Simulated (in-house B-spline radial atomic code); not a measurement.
# Rf⁵³⁺: ionisation energy by several methods

Wanted: one ionisation energy, Rf⁵³⁺ to configuration [Kr] 4d10 4f4, up the ladder of functionals.

Program: in-house B-spline radial atomic code version 1. Level of theory: scalar-relativistic (X2C), several functionals, spin-polarised; spherical all-electron atom at the radial basis limit. These are calculated values, not measurements, unless marked.

## (1) Starting point

* element: rutherfordium (Z = 104)
* charge: +53
* electrons: 51
* configuration: [Kr] 4d10 4f5
* nucleus: Fermi, rms radius 5.953 fm

The outer shells:

[Kr] 4d10 4f5
```
[Kr] core
4d [↑↓][↑↓][↑↓][↑↓][↑↓]
4f [↑ ][↑ ][↑ ][↑ ][↑ ][  ][  ]
```

Where spins are not typed, each open shell is filled with up spins first.

The configuration is taken from the isoelectronic series, and need not be the lowest at this charge.

## (2) revTPSS, a meta-GGA

Settings, as recorded:

```ini
Z = 104
electrons = 51.0
configuration = [Kr] 4d10 4f5
hamiltonian = x2c
method = revtpss,revtpss
spin_polarised = True
nucleus = fermi
rms_radius = 5.953235317554127
mass_number = 267
atomic_mass = 267.121787
speed_of_light = 137.035999084
```

The program writes no log. Results of the run, from its result record (rounded, main fields):

```text
{
  "status": "converged",
  "scf [iteration, energy, orbital gradient]": [
    [1, -36593.579059, 0.164],
    [2, -36593.5844509, 0.00198],
    [3, -36593.5844571, 0.000826],
    [4, -36593.584458, 0.000351],
    [5, -36593.5844582, 5.74e-05],
    [6, -36593.5844582, 1.35e-05],
    [7, -36593.5844582, 8.23e-06],
    [8, -36593.5844582, 1.27e-06],
    [9, -36593.5844582, 6.17e-07]
  ],
  "energy [hartree]": {"total": -36593.5844582, "kinetic": 49180.8839274, "nuclear": -93335.0372148, "coulomb": 8065.9767372, "xc": -505.407908004},
  "orbitals [hartree, bohr; first row names the columns]": [
    ["name", "occ", "eps", "<r>", "<r^2>", "<1/r>", "r_max"],
    ["1s up", 1.0, -5859.0225, 0.010218, 0.00015542, 188.88, 0.0052147],
    ["1s down", 1.0, -5859.0234, 0.010218, 0.00015542, 188.88, 0.0052147],
    ["2s up", 1.0, -1225.9929, 0.045928, 0.0025796, 46.298, 0.039194],
    ["2s down", 1.0, -1225.983, 0.045927, 0.0025795, 46.299, 0.039194],
    ["2p up", 3.0, -997.52584, 0.044675, 0.0024724, 29.436, 0.03409],
    ["2p down", 3.0, -997.51401, 0.044674, 0.0024722, 29.437, 0.03409],
    ["3s up", 1.0, -389.50613, 0.12078, 0.016869, 15.949, 0.11288],
    ["3s down", 1.0, -389.20445, 0.12069, 0.016844, 15.968, 0.11282],
    ["3p up", 3.0, -327.2519, 0.127, 0.018839, 11.57, 0.1178],
    ["3p down", 3.0, -326.88684, 0.12688, 0.018806, 11.584, 0.1177],
    ["3d up", 5.0, -279.02793, 0.1176, 0.016126, 10.163, 0.097483],
    ["3d down", 5.0, -278.71877, 0.11746, 0.016088, 10.174, 0.097395],
    ["4s up", 1.0, -166.4301, 0.25104, 0.071258, 6.9764, 0.24528],
    ["4s down", 1.0, -165.91836, 0.25133, 0.07141, 6.9592, 0.24538],
    ["4p up", 3.0, -144.7654, 0.26976, 0.082691, 5.4728, 0.26382],
    ["4p down", 3.0, -144.30349, 0.27011, 0.082888, 5.4605, 0.26392],
    ["4d up", 5.0, -126.02605, 0.27359, 0.08581, 4.8812, 0.26376],
    ["4d down", 5.0, -125.54979, 0.27408, 0.0861, 4.8689, 0.26392],
    ["4f up", 5.0, -110.17767, 0.25298, 0.072582, 4.5545, 0.21733]
  ],
  "sum_r [bohr^k]": {"-1": 968.293, "1": 8.683961, "2": 2.189884},
  "ionisation_energy [hartree]": 111.802195
}
```

Run time: 0.55 s. Hardware: 1 thread, shared host.

The run also solves the next ion with the same method; the record keeps the difference, ionisation_energy. Meta-GGA runs start from a PBE run whose iterations are not counted.

## (3) RPBE, a GGA

Settings: those of step 2 with these lines changed.

```diff
@@ -4,3 +4,3 @@
 hamiltonian = x2c
-method = revtpss,revtpss
+method = rpbe,pbe
 spin_polarised = True
```

Results of the run:

```text
{
  "status": "converged",
  "iterations": 8,
  "energy [hartree]": {"total": -36600.1007552, "kinetic": 49204.9049121, "nuclear": -93359.7403496, "coulomb": 8066.73388995, "xc": -511.999207759},
  "orbitals [hartree, bohr; first row names the columns]": [
    ["name", "occ", "eps", "<r>"],
    ["1s up", 1.0, -5856.8046, 0.010218],
    ["1s down", 1.0, -5856.8054, 0.010218],
    ["2s up", 1.0, -1225.7594, 0.04593],
    ["2s down", 1.0, -1225.7471, 0.045928],
    ["2p up", 3.0, -997.44238, 0.044675],
    ["2p down", 3.0, -997.42962, 0.044672],
    ["3s up", 1.0, -389.41329, 0.12078],
    ["3s down", 1.0, -389.05504, 0.1207],
    ["3p up", 3.0, -327.20693, 0.127],
    ["3p down", 3.0, -326.8075, 0.12689],
    ["3d up", 5.0, -279.02868, 0.11759],
    ["3d down", 5.0, -278.71243, 0.11745],
    ["4s up", 1.0, -166.34336, 0.25094],
    ["4s down", 1.0, -165.83207, 0.25121],
    ["4p up", 3.0, -144.69367, 0.26972],
    ["4p down", 3.0, -144.2369, 0.27007],
    ["4d up", 5.0, -126.00321, 0.27357],
    ["4d down", 5.0, -125.54856, 0.27406],
    ["4f up", 5.0, -110.19318, 0.253]
  ],
  "sum_r [bohr^k]": {"-1": 968.613, "1": 8.683343, "2": 2.18968},
  "ionisation_energy [hartree]": 111.819882
}
```

Wall time 0.23 s (1 thread, shared host).

## (4) PBEsol, a GGA

Settings: those of step 3 with these lines changed.

```diff
@@ -4,3 +4,3 @@
 hamiltonian = x2c
-method = rpbe,pbe
+method = pbesol
 spin_polarised = True
```

Results of the run:

```text
{
  "status": "converged",
  "iterations": 8,
  "energy [hartree]": {"total": -36588.1158188, "kinetic": 49170.985389, "nuclear": -93325.1246458, "coulomb": 8065.91054916, "xc": -499.887111265},
  "orbitals [hartree, bohr; first row names the columns]": [
    ["name", "occ", "eps", "<r>"],
    ["1s up", 1.0, -5854.2848, 0.010224],
    ["1s down", 1.0, -5854.2857, 0.010224],
    ["2s up", 1.0, -1225.2499, 0.045948],
    ["2s down", 1.0, -1225.2335, 0.045946],
    ["2p up", 3.0, -997.35442, 0.044679],
    ["2p down", 3.0, -997.33782, 0.044676],
    ["3s up", 1.0, -389.26554, 0.12083],
    ["3s down", 1.0, -388.9051, 0.12075],
    ["3p up", 3.0, -327.17517, 0.12702],
    ["3p down", 3.0, -326.77768, 0.12692],
    ["3d up", 5.0, -279.01916, 0.11759],
    ["3d down", 5.0, -278.70018, 0.11747],
    ["4s up", 1.0, -166.27151, 0.251],
    ["4s down", 1.0, -165.76414, 0.25124],
    ["4p up", 3.0, -144.65502, 0.26977],
    ["4p down", 3.0, -144.19743, 0.2701],
    ["4d up", 5.0, -125.9818, 0.2736],
    ["4d down", 5.0, -125.52835, 0.27405],
    ["4f up", 5.0, -110.18678, 0.25298]
  ],
  "sum_r [bohr^k]": {"-1": 968.1757, "1": 8.684096, "2": 2.190082},
  "ionisation_energy [hartree]": 111.814027
}
```

Wall time 0.24 s (1 thread, shared host).

## (5) TPSS, a meta-GGA

Settings: those of step 4 with these lines changed.

```diff
@@ -4,3 +4,3 @@
 hamiltonian = x2c
-method = pbesol
+method = tpss,tpss
 spin_polarised = True
```

Results of the run:

```text
{
  "status": "converged",
  "iterations": 8,
  "energy [hartree]": {"total": -36596.4358708, "kinetic": 49187.3023488, "nuclear": -93341.4907789, "coulomb": 8066.03525421, "xc": -508.282694895},
  "orbitals [hartree, bohr; first row names the columns]": [
    ["name", "occ", "eps", "<r>"],
    ["1s up", 1.0, -5858.8535, 0.010219],
    ["1s down", 1.0, -5858.8544, 0.010219],
    ["2s up", 1.0, -1226.037, 0.045925],
    ["2s down", 1.0, -1226.0314, 0.045924],
    ["2p up", 3.0, -997.6641, 0.044667],
    ["2p down", 3.0, -997.65588, 0.044666],
    ["3s up", 1.0, -389.55477, 0.12076],
    ["3s down", 1.0, -389.25315, 0.12067],
    ["3p up", 3.0, -327.30603, 0.12697],
    ["3p down", 3.0, -326.94301, 0.12685],
    ["3d up", 5.0, -279.02575, 0.1176],
    ["3d down", 5.0, -278.72078, 0.11746],
    ["4s up", 1.0, -166.45004, 0.25102],
    ["4s down", 1.0, -165.9271, 0.25132],
    ["4p up", 3.0, -144.79165, 0.26971],
    ["4p down", 3.0, -144.32207, 0.27008],
    ["4d up", 5.0, -126.03053, 0.27361],
    ["4d down", 5.0, -125.55327, 0.27413],
    ["4f up", 5.0, -110.17415, 0.25306]
  ],
  "sum_r [bohr^k]": {"-1": 968.3644, "1": 8.684232, "2": 2.190086},
  "ionisation_energy [hartree]": 111.79807
}
```

It took 0.4 s on 1 thread, shared host.

## (6) The ladder

| method | rung | total energy (hartree) | ΔSCF (eV) | −ε highest (eV) |
| --- | --- | --- | --- | --- |
| RPBE | GGA | -36600.1008 | 3042.77 | 2998.51 (4f up) |
| PBEsol | GGA | -36588.1158 | 3042.61 | 2998.34 (4f up) |
| revTPSS | meta-GGA | -36593.5845 | 3042.29 | 2998.09 (4f up) |
| TPSS | meta-GGA | -36596.4359 | 3042.18 | 2997.99 (4f up) |

For the ionisation energy the methods span 0.59 eV, from TPSS (3042.18 eV) to RPBE (3042.77 eV), which is 0.020 % of the mean. No tabulated value is at hand. Relativistic terms that a run leaves out are large in so heavy an atom.

Members of this set that are not shown: 3 used exact exchange with fractional occupations of an open shell, which is unsound here.

Cost against accuracy (CPU time on one thread of a shared host; * marks runs that also wrote radial tables):

| method | CPU time |
| --- | --- |
| RPBE | 0.23 s |
| PBEsol | 0.24 s |
| TPSS | 0.4 s |
| revTPSS | 0.55 s |
